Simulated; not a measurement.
# SrSi (CrB type): bands and what follows from them

What do the bands of SrSi (CrB type) imply? The runs give the Fermi surface and transport coefficients.

Method: DFT PBEsol, scalar-relativistic, plane waves, PAW.

2 further runs of the same task are left out: 2 set aside as unsound or not needed.

### Step 1. The starting structure

It takes space group Cmcm (No. 63, orthorhombic). The conventional cell has a = 4.792 Å, b = 11.417 Å, c = 4.041 Å, α = 90.00°, β = 90.00°, γ = 90.00°. Around Sr (site symmetry m2m) lie 7 Si at 3.25 to 3.40 Å. Si (site symmetry m2m) has 2 Si at 2.49 Å and 7 Sr at 3.25 to 3.40 Å as nearest neighbours.

As a file:

```
Sr Si
1.0
     2.39593   -5.70849    0.00000
     2.39593    5.70849    0.00000
     0.00000    0.00000    4.04114
Sr Si
2 2
Direct
  0.86161 0.13839 0.25000
  0.13839 0.86161 0.75000
  0.56355 0.43645 0.25000
  0.43645 0.56355 0.75000
```

Origin of the cell: volume kept, shape and atoms relaxed. An earlier run on this cell at PBEsol gave -1.42 GPa at 27.636 Å³/atom (8×8×8 mesh), no gap.

### Step 2. Bands on a fine mesh, Fermi surface

The input, input.yaml:

```yaml
crystal:
  lattice:
    - [2.3959292737, -5.7084907063, 0.0]
    - [2.3959292737, 5.7084907063, 0.0]
    - [0.0, 0.0, 4.0411372578]
  atoms:
    - { symbol: Sr, position: [0.8616123755, 0.1383876245, 0.25] }
    - { symbol: Sr, position: [0.1383876245, 0.8616123755, 0.75] }
    - { symbol: Si, position: [0.5635484761, 0.4364515239, 0.25] }
    - { symbol: Si, position: [0.4364515239, 0.5635484761, 0.75] }
basis:
  ecutwfc: 420
  ecutrho_ratio: 4
kpoints:
  mp_grid: { grid: [8, 8, 8] }
hamiltonian:
  xc: pbesol
scf:
  occupations: { method: gaussian, width: 0.05 }
output:
  forces: true
  stress: true
  eigenvalues: true
  eigenstates:
    nscf_kmesh: { grid: [10, 10, 12] }
    de_dk: true
    e_range: [-2.5, 2.5]
  write_density: true
  write_potential: true
  elf: true
  volumetric_format: npy
```

The run is started by

```console
> dft run input.yaml --threads 4 --pin off --max-ram 9216MiB --backend cpu --events-out ev --progress --plain --runs-dir out
```

The program printed:

```text
Warning: RAYON_NUM_THREADS=4 ignored (pool sized by the plan → 4); use --threads N
Engine: dft, aarch64-unknown-linux-gnu
Pseudopotentials: kind: paw
Pseudopotential: Sr, paw, valence charge 10, recommended cutoff 420 eV (normal), Sr.paw
Pseudopotential: Si, paw, valence charge 4, recommended cutoff 420 eV (normal), Si.paw
Functional definition: PBEsol
  exchange = pbesol_x
  correlation = pbesol_c
Crystal: 4 atoms, lattice volume = 110.542 Å³
Basis set: ecut = 420 eV, 2163 PW (Γ), exchange–correlation on 90×90×60 points (8 copies of the dense FFT grid, shifted against one another)
Bands: 18, of which v1, the nominal top of the filled ones, is band 14 counted from 1 (13 counted from 0)
Symmetry: 8 space group operations
Space group: Cmcm (ITA 63), of the structure as read, at distance tolerance 4.8e-5 Å
k-points: 105 of 512
Non-local potential: Sr, projectors of the file, l = 0: 3, l = 1: 2, l = 2: 2
Non-local potential: Si, projectors of the file, l = 0: 2, l = 1: 2, l = 2: 2
PAW form: soft (Blöchl's): semilocal exchange-correlation on the pseudo side does not see the compensation charge
PAW frozen core: Sr, regenerated for the run's functional, and the local potential with it (the file was generated under x = pbe(κ = 0.804, μ = 0.2195149727645171), c = pbe(β = 0.06672455060314922))
PAW frozen core: Si, regenerated for the run's functional, and the local potential with it (the file was generated under x = pbe(κ = 0.804, μ = 0.2195149727645171), c = pbe(β = 0.06672455060314922))
PAW one-centre angular grid: Sr, 110 points (default); XC on 64 Gauss nodes
PAW one-centre angular grid: Si, 110 points (default); XC on 64 Gauss nodes
Initial density: superposition of atomic densities (neutral atoms: chi_scale 0, normalization atom), corrected by the library's trained network
Initial wavefunctions: pseudopotential atomic-orbital guess
Functional: x = pbesol(κ = 0.804, μ = 0.12345679012345678), c = pbesol(β = 0.046)
SCF iter   1: F=—  HF=-8229.479745 eV  |F-HF|=—  |Δ(HF+E_count)|=         —  Δρ=3.55e-3  dr2=4.11e-2  ethr=1.77e-3  ⟨swp⟩=8.4  Hψ=12856  notcnv=0
preconditioner: auto → Kerker (q_TF=auto, 2.170 Å⁻¹)  [metal: Δε(μ)=0.009 eV  Ē_g=5.322 eV  σ=0.050 eV  W_gap=0.10  n_scr=24 (ndim 8)  ℏωp=12.2 eV  f_vac=0.000  D(μ)=2.19/eV (n_scr^D=8)]
SCF iter   2: F=—  HF=-8229.473777 eV  |F-HF|=—  |Δ(HF+E_count)|=   5.97e-3  Δρ=2.08e-3  dr2=1.54e-2  ethr=1.47e-4  ⟨swp⟩=1.4  Hψ=2927  notcnv=0  defer=1
SCF iter   3: F=—  HF=-8229.470077 eV  |F-HF|=—  |Δ(HF+E_count)|=   3.70e-3  Δρ=3.59e-4  dr2=9.63e-5  ethr=5.50e-5  ⟨swp⟩=2.3  Hψ=2763  notcnv=0  defer=1
SCF iter   4: F=—  HF=-8229.470086 eV  |F-HF|=—  |Δ(HF+E_count)|=   9.33e-6  Δρ=9.64e-5  dr2=1.65e-5  ethr=3.44e-7  ⟨swp⟩=2.0  Hψ=3125  notcnv=0  defer=1
SCF iter   5: F=—  HF=-8229.470087 eV  |F-HF|=—  |Δ(HF+E_count)|=   1.51e-6  Δρ=2.74e-5  dr2=1.60e-6  ethr=5.89e-8  ⟨swp⟩=2.1  Hψ=2265  notcnv=0  defer=1
SCF iter   6: F=—  HF=-8229.470087 eV  |F-HF|=—  |Δ(HF+E_count)|=   7.91e-7  Δρ=6.85e-6  dr2=1.28e-7  ethr=5.73e-9  ⟨swp⟩=2.2  Hψ=2538  notcnv=0  defer=1
SCF iter   7: F=—  HF=-8229.470087 eV  |F-HF|=—  |Δ(HF+E_count)|=  7.68e-10  Δρ=1.34e-6  dr2=3.72e-9  ethr=4.59e-10  ⟨swp⟩=2.5  Hψ=2791  notcnv=0  defer=1
SCF iter   8: F=—  HF=-8229.470087 eV  |F-HF|=—  |Δ(HF+E_count)|=  4.71e-10  Δρ=3.40e-7  dr2=2.66e-10  ethr=1.33e-11  ⟨swp⟩=2.5  Hψ=3160  notcnv=0  defer=1
SCF iter   9: F=—  HF=-8229.470087 eV  |F-HF|=—  |Δ(HF+E_count)|=  4.37e-11  Δρ=1.11e-7  dr2=1.76e-11  ethr=1.00e-12  ⟨swp⟩=2.5  Hψ=2911  notcnv=0  defer=1
SCF iter  10: F=-8229.470087 eV  HF=-8229.470087 eV  |F-HF|=3.64e-12  |Δ(HF+E_count)|=  1.82e-12  Δρ=1.89e-8  dr2=3.40e-13  ethr=1.00e-12  ⟨swp⟩=7.4  Hψ=9843  notcnv=0
SCF 1 converged in 10 iterations: F = -8229.470087 eV  dr2 = 3.40e-13
NSCF: frozen V_eff on 217 k-points
SCF converged after 10 iterations
Free energy (F): -8229.470087 eV
Harris-Foulkes:  -8229.470087 eV  (|F-HF|=3.64e-12)
Internal energy: -8229.467794 eV  (E = F + TS)
E sigma→0 (E₀):  -8229.468941 eV
Entropy (-TS):   -0.002292 eV (-0.573 meV/atom)
Fermi energy:    7.695846 eV
--- Per-component energies (eV) ---
  E_band       = -180.675780
  E_kinetic    = 569.601533
  E_local      = -1373.806565  (includes V_loc(G=0)·N_el)
  E_nonlocal   = 457.638980
  E_hartree    = 334.827866
  E_xc         = -452.249721
  E_vxc        = -416.184172  (∫ρ·V_xc dr)
  E_paw        = -6286.306071  (= ΣΔE_a)
  E_vpaw       = -87.581296  (= ΣTr[D̂ρ^β])
  E_aug_tail   = 0.000010  (compensation charges beyond the density's cutoff)
  E_ewald      = -1479.505643
  E_core_change = 0.331816  (= ΣΔE_core)
  E_smearing   = -0.002292  (= −TS)
  E_closure    = -0.000000  (closes the sum)
  Σ components = -8229.470087   (vs F -8229.470087, Δ=0.00e0)
--- Forces (eV/Å), atoms counted from 1 ---
  atom   1  Sr    -0.00000000    -0.00253511    -0.00000000
  atom   2  Sr     0.00000000     0.00253511     0.00000000
  atom   3  Si     0.00000000     0.00980182     0.00000000
  atom   4  Si    -0.00000000    -0.00980182    -0.00000000
  max |Σ_I F_I| component: 5.55e-17 eV/Å
--- Stress (GPa, compression-positive) ---
       -1.308452      -0.000000       0.000000
       -0.000000      -1.598644       0.000000
        0.000000       0.000000      -1.361506
  P = ⅓ Tr σ = -1.4229 GPa (-14.229 kbar)
--- Band table (eV; the first three rows and the last of 105) ---
  k-point 0: bands = ["-27.7145", "-27.6655", "-10.0255", "-9.8126", "-9.7589", "-9.7310", "-9.6233", "-9.5794", "-2.0258", "2.5316", "5.4403", "5.5431", "5.8864", "7.2468", "8.6881", "8.8204", "10.2192", "10.7127"]
  k-point 1: bands = ["-27.7111", "-27.6657", "-10.0078", "-9.8064", "-9.7583", "-9.7567", "-9.6347", "-9.6187", "-1.8815", "2.5093", "5.0273", "5.5792", "5.5800", "8.0873", "8.3419", "8.6862", "9.9543", "10.2661"]
  k-point 2: bands = ["-27.7019", "-27.6672", "-9.9592", "-9.8210", "-9.7905", "-9.7524", "-9.7130", "-9.6691", "-1.4589", "2.1226", "4.3616", "5.6929", "5.9206", "7.5176", "8.0449", "8.7881", "9.5191", "9.9177"]
  k-point 104: bands = ["-27.6790", "-27.6790", "-10.0229", "-10.0229", "-9.7579", "-9.7579", "-9.6545", "-9.6545", "0.2428", "0.2428", "4.6894", "4.6894", "6.5369", "6.5369", "8.7979", "8.7979", "9.8501", "9.8501"]
--- Fermi surface from the table of eigenstates, both spin states counted (twice the sheets' area in a run without spin) ---
  How far the three rows differ hints at the mesh's error and does not bound it.
  reading                E - E_F (eV)   area (Å⁻²)  resistivity times mean free path along x, y, z (Ω·m²), under one mean free path over the surface
  by tetrahedra                0.0037        8.248  4.2748e-15  6.8197e-15  2.3322e-15
  by the states' slopes        0.0112        8.844  3.8649e-15  6.6456e-15  2.1805e-15
  on every second point       -0.0271        5.379  5.9036e-15  8.3874e-15  4.1801e-15
```

It took 7.8 s on 4 threads of Arm Neoverse V2, shared host; peak memory 0.57 GiB.

In short: volume 27.636 Å³/atom, pressure -1.42 GPa, no gap.

Bands that cross the Fermi level on the 10×10×12 mesh (edges cut at 2.5 eV from it):

| spin | band | lowest (eV) | highest (eV) |
| --- | --- | --- | --- |
| both | 14 | -1.61 | 0.40 |
| both | 15 | -0.36 | 1.31 |
| both | 16 | -0.07 | 2.09 |

Axes a, b and c in the maps are those of this run's conventional cell (a, b, c = 4.792, 11.417, 4.041 Å).

Density in a lattice plane of the grid's cell (edges 11.42 and 4.04 Å, at 0.000 of the third edge), which holds Sr and Si.

Ten even steps from ' ' (0.03 e/Å³) to '@' (2.47 e/Å³):
```
                        ........      ::@@@@++  
                        ..    ..      ++@@**@@..
                        ........      ::@@@@++  
      ....          ..........          ....    
    ++@@@@::      ........                      
  ..@@**@@++      ..    ..                      
    ++@@@@::      ........                      
      ....          ..........          ....    
```
Columns run along the first of these edges and rows up along the second, over one cell in 24 and 8 even steps from the bottom left corner. Atoms in the plane (fractional): Sr at (0.14, 0.25), Sr at (0.86, 0.75), Si at (0.44, 0.25), Si at (0.56, 0.75).

ELF in the same plane.

Values, 6 rows by 12 columns:
```
0.05 0.15 0.08 0.09 0.18 0.35 0.62 0.37 0.85 0.16 0.68 0.86
0.05 0.15 0.08 0.09 0.18 0.35 0.62 0.37 0.85 0.16 0.68 0.86
0.03 0.29 0.61 0.05 0.62 0.66 0.83 0.66 0.62 0.05 0.61 0.29
0.05 0.86 0.68 0.16 0.85 0.37 0.62 0.35 0.18 0.09 0.08 0.15
0.05 0.86 0.68 0.16 0.85 0.37 0.62 0.35 0.18 0.09 0.08 0.15
0.03 0.28 0.62 0.05 0.62 0.66 0.83 0.66 0.62 0.05 0.62 0.28
```
Columns run along the first of these edges and rows up along the second, over one cell in 12 and 6 even steps from the bottom left corner. Atoms in the plane (fractional): Sr at (0.14, 0.25), Sr at (0.86, 0.75), Si at (0.44, 0.25), Si at (0.56, 0.75).

Both are smooth fields of the valence electrons: close to the nuclei they are not physical.

The highest ELF values outside the cores: 0.90 beside Si, off the lines to its neighbours, 1.0 Å from Si; 0.83 on the Si–Si line, 1.2 Å from Si.

### Step 3. States of the whole zone by energy, transport at constant relaxation time

Changes to input.yaml since step 2:

```diff
@@ -23,9 +23,2 @@
   eigenvalues: true
-  eigenstates:
-    nscf_kmesh: { grid: [10, 10, 12] }
-    de_dk: true
-    e_range: [-2.5, 2.5]
-  write_density: true
-  write_potential: true
-  elf: true
-  volumetric_format: npy
+  states_by_energy: { minimum_broadening: 0.05 }
```

The run is started by

```console
> dft run input.yaml --threads 4 --pin off --max-ram 9216MiB --backend cpu --events-out ev --progress --plain --runs-dir out
```

The program printed:

```text
Warning: RAYON_NUM_THREADS=4 ignored (pool sized by the plan → 4); use --threads N
[... 7 set-up lines as earlier in the session ...]
Crystal: 4 atoms, lattice volume = 110.542 Å³
Basis set: ecut = 420 eV, 2163 PW (Γ), exchange–correlation on 90×90×60 points (8 copies of the dense FFT grid, shifted against one another)
Bands: 18, of which v1, the nominal top of the filled ones, is band 14 counted from 1 (13 counted from 0)
[... 2 set-up lines as earlier in the session ...]
k-points: 105 of 512
[... 10 set-up lines as earlier in the session ...]
SCF iter   1: F=—  HF=-8229.479745 eV  |F-HF|=—  |Δ(HF+E_count)|=         —  Δρ=3.55e-3  dr2=4.11e-2  ethr=1.77e-3  ⟨swp⟩=8.4  Hψ=12856  notcnv=0
preconditioner: auto → Kerker (q_TF=auto, 2.170 Å⁻¹)  [metal: Δε(μ)=0.009 eV  Ē_g=5.322 eV  σ=0.050 eV  W_gap=0.10  n_scr=24 (ndim 8)  ℏωp=12.2 eV  f_vac=0.000  D(μ)=2.19/eV (n_scr^D=8)]
SCF iter   2: F=—  HF=-8229.473777 eV  |F-HF|=—  |Δ(HF+E_count)|=   5.97e-3  Δρ=2.08e-3  dr2=1.54e-2  ethr=1.47e-4  ⟨swp⟩=1.4  Hψ=2927  notcnv=0  defer=1
SCF iter   3: F=—  HF=-8229.470077 eV  |F-HF|=—  |Δ(HF+E_count)|=   3.70e-3  Δρ=3.59e-4  dr2=9.63e-5  ethr=5.50e-5  ⟨swp⟩=2.3  Hψ=2763  notcnv=0  defer=1
SCF iter   4: F=—  HF=-8229.470086 eV  |F-HF|=—  |Δ(HF+E_count)|=   9.80e-6  Δρ=9.64e-5  dr2=1.65e-5  ethr=3.44e-7  ⟨swp⟩=2.1  Hψ=3128  notcnv=0  defer=1
SCF iter   5: F=—  HF=-8229.470087 eV  |F-HF|=—  |Δ(HF+E_count)|=   1.47e-7  Δρ=2.73e-5  dr2=1.60e-6  ethr=5.89e-8  ⟨swp⟩=2.1  Hψ=2225  notcnv=0  defer=1
SCF iter   6: F=—  HF=-8229.470087 eV  |F-HF|=—  |Δ(HF+E_count)|=   9.12e-8  Δρ=6.85e-6  dr2=1.28e-7  ethr=5.73e-9  ⟨swp⟩=2.2  Hψ=2572  notcnv=0  defer=1
SCF iter   7: F=-8229.470087 eV  HF=-8229.470087 eV  |F-HF|=7.80e-10  |Δ(HF+E_count)|=  2.55e-10  Δρ=1.39e-6  dr2=3.70e-9  ethr=3.57e-10  ⟨swp⟩=7.0  Hψ=9600  notcnv=0
SCF 1 converged in 7 iterations: F = -8229.470087 eV  dr2 = 3.70e-9
NSCF: frozen V_eff on 8 k-points
SCF converged after 7 iterations
Free energy (F): -8229.470087 eV
Harris-Foulkes:  -8229.470087 eV  (|F-HF|=7.80e-10)
Internal energy: -8229.467794 eV  (E = F + TS)
E sigma→0 (E₀):  -8229.468940 eV
Entropy (-TS):   -0.002292 eV (-0.573 meV/atom)
Fermi energy:    7.695848 eV
--- Per-component energies (eV) ---
  E_band       = -180.675537
  E_kinetic    = 569.601427
  E_local      = -1373.806244  (includes V_loc(G=0)·N_el)
  E_nonlocal   = 457.638961
  E_hartree    = 334.827637
  E_xc         = -452.249694
  E_vxc        = -416.184137  (∫ρ·V_xc dr)
  E_paw        = -6286.306066  (= ΣΔE_a)
  E_vpaw       = -87.581249  (= ΣTr[D̂ρ^β])
  E_aug_tail   = 0.000010  (compensation charges beyond the density's cutoff)
  E_ewald      = -1479.505643
  E_core_change = 0.331816  (= ΣΔE_core)
  E_smearing   = -0.002292  (= −TS)
  E_closure    = 0.000000  (closes the sum)
  Σ components = -8229.470087   (vs F -8229.470087, Δ=0.00e0)
--- Forces (eV/Å), atoms counted from 1 ---
  atom   1  Sr    -0.00000000    -0.00249800    -0.00000000
  atom   2  Sr     0.00000000     0.00249800     0.00000000
  atom   3  Si     0.00000000     0.00979554     0.00000000
  atom   4  Si    -0.00000000    -0.00979554    -0.00000000
  max |Σ_I F_I| component: 1.73e-18 eV/Å
--- Stress (GPa, compression-positive) ---
       -1.308418      -0.000000       0.000000
       -0.000000      -1.598652       0.000000
        0.000000       0.000000      -1.361543
  P = ⅓ Tr σ = -1.4229 GPa (-14.229 kbar)
--- Band table (eV; the first three rows and the last of 105) ---
  k-point 0: bands = ["-27.7145", "-27.6655", "-10.0254", "-9.8126", "-9.7589", "-9.7310", "-9.6233", "-9.5794", "-2.0258", "2.5315", "5.4403", "5.5431", "5.8864", "7.2468", "8.6881", "8.8204", "10.2192", "10.7127"]
  k-point 1: bands = ["-27.7110", "-27.6657", "-10.0078", "-9.8064", "-9.7583", "-9.7567", "-9.6347", "-9.6186", "-1.8815", "2.5093", "5.0273", "5.5792", "5.5800", "8.0873", "8.3419", "8.6862", "9.9543", "10.2661"]
  k-point 2: bands = ["-27.7019", "-27.6672", "-9.9592", "-9.8210", "-9.7905", "-9.7524", "-9.7129", "-9.6690", "-1.4589", "2.1226", "4.3616", "5.6929", "5.9206", "7.5176", "8.0449", "8.7881", "9.5191", "9.9177"]
  k-point 104: bands = ["-27.6790", "-27.6790", "-10.0229", "-10.0229", "-9.7579", "-9.7579", "-9.6545", "-9.6545", "0.2428", "0.2428", "4.6894", "4.6894", "6.5369", "6.5369", "8.7979", "8.7979", "9.8501", "9.8501"]
```

It took 59 s on 4 threads of Arm Neoverse V2, shared host; peak memory 0.86 GiB.

Result: volume 27.636 Å³/atom, pressure -1.42 GPa, metallic.

A script then sums the file of states by energy over Fermi windows, for rigid-band transport at a constant relaxation time τ. Negative carriers are holes, and the chemical potential counts from the run's Fermi level:

| T (K) | electrons added (10¹⁹ cm⁻³) | chemical potential (eV) | σ/τ xx (10²⁰/Ω m s) | Seebeck xx (μV/K) | Seebeck zz (μV/K) | Lorenz xx (10⁻⁸ V²/K²) |
| --- | --- | --- | --- | --- | --- | --- |
| 600 | 0 | 0.003 | 1.12 | 23 | -12 | 2.30 |
| 600 | 1 | 0.004 | 1.12 | 23 | -12 | 2.30 |
| 600 | -1 | 0.003 | 1.12 | 23 | -12 | 2.30 |
| 600 | 10 | 0.011 | 1.11 | 24 | -12 | 2.30 |
| 600 | -10 | -0.004 | 1.14 | 23 | -12 | 2.30 |
| 600 | 100 | 0.072 | 0.987 | 29 | -16 | 2.37 |
| 600 | -100 | -0.074 | 1.25 | 17 | -11 | 2.30 |
| 900 | 0 | -0.006 | 1.12 | 30 | -24 | 2.29 |
| 900 | 1 | -0.005 | 1.12 | 30 | -24 | 2.29 |
| 900 | -1 | -0.006 | 1.12 | 30 | -24 | 2.28 |
| 900 | 10 | 0.002 | 1.11 | 31 | -24 | 2.29 |
| 900 | -10 | -0.013 | 1.14 | 30 | -23 | 2.28 |
| 900 | 100 | 0.062 | 1.01 | 34 | -28 | 2.42 |
| 900 | -100 | -0.080 | 1.24 | 24 | -22 | 2.23 |

### Step 4. Outcome

| quantity | value |
| --- | --- |
| Fermi-surface area, spins summed | 8.25 Å⁻² |
| resistivity × mean free path, xx and zz | 4.27, 2.33 × 10⁻¹⁵ Ω m² |
| largest S²σ/τ along x | at 900 K with 100 × 10¹⁹ cm⁻³ electrons, S = 34 μV/K |

**Reading.** On the fine mesh the Fermi surface has sheets from 3 bands. The area isn't converged in the mesh. Among the cases computed, S²σ/τ along x is largest at 900 K for electron doping of 100 × 10¹⁹ cm⁻³. That is the edge of the range tried, not a located peak.
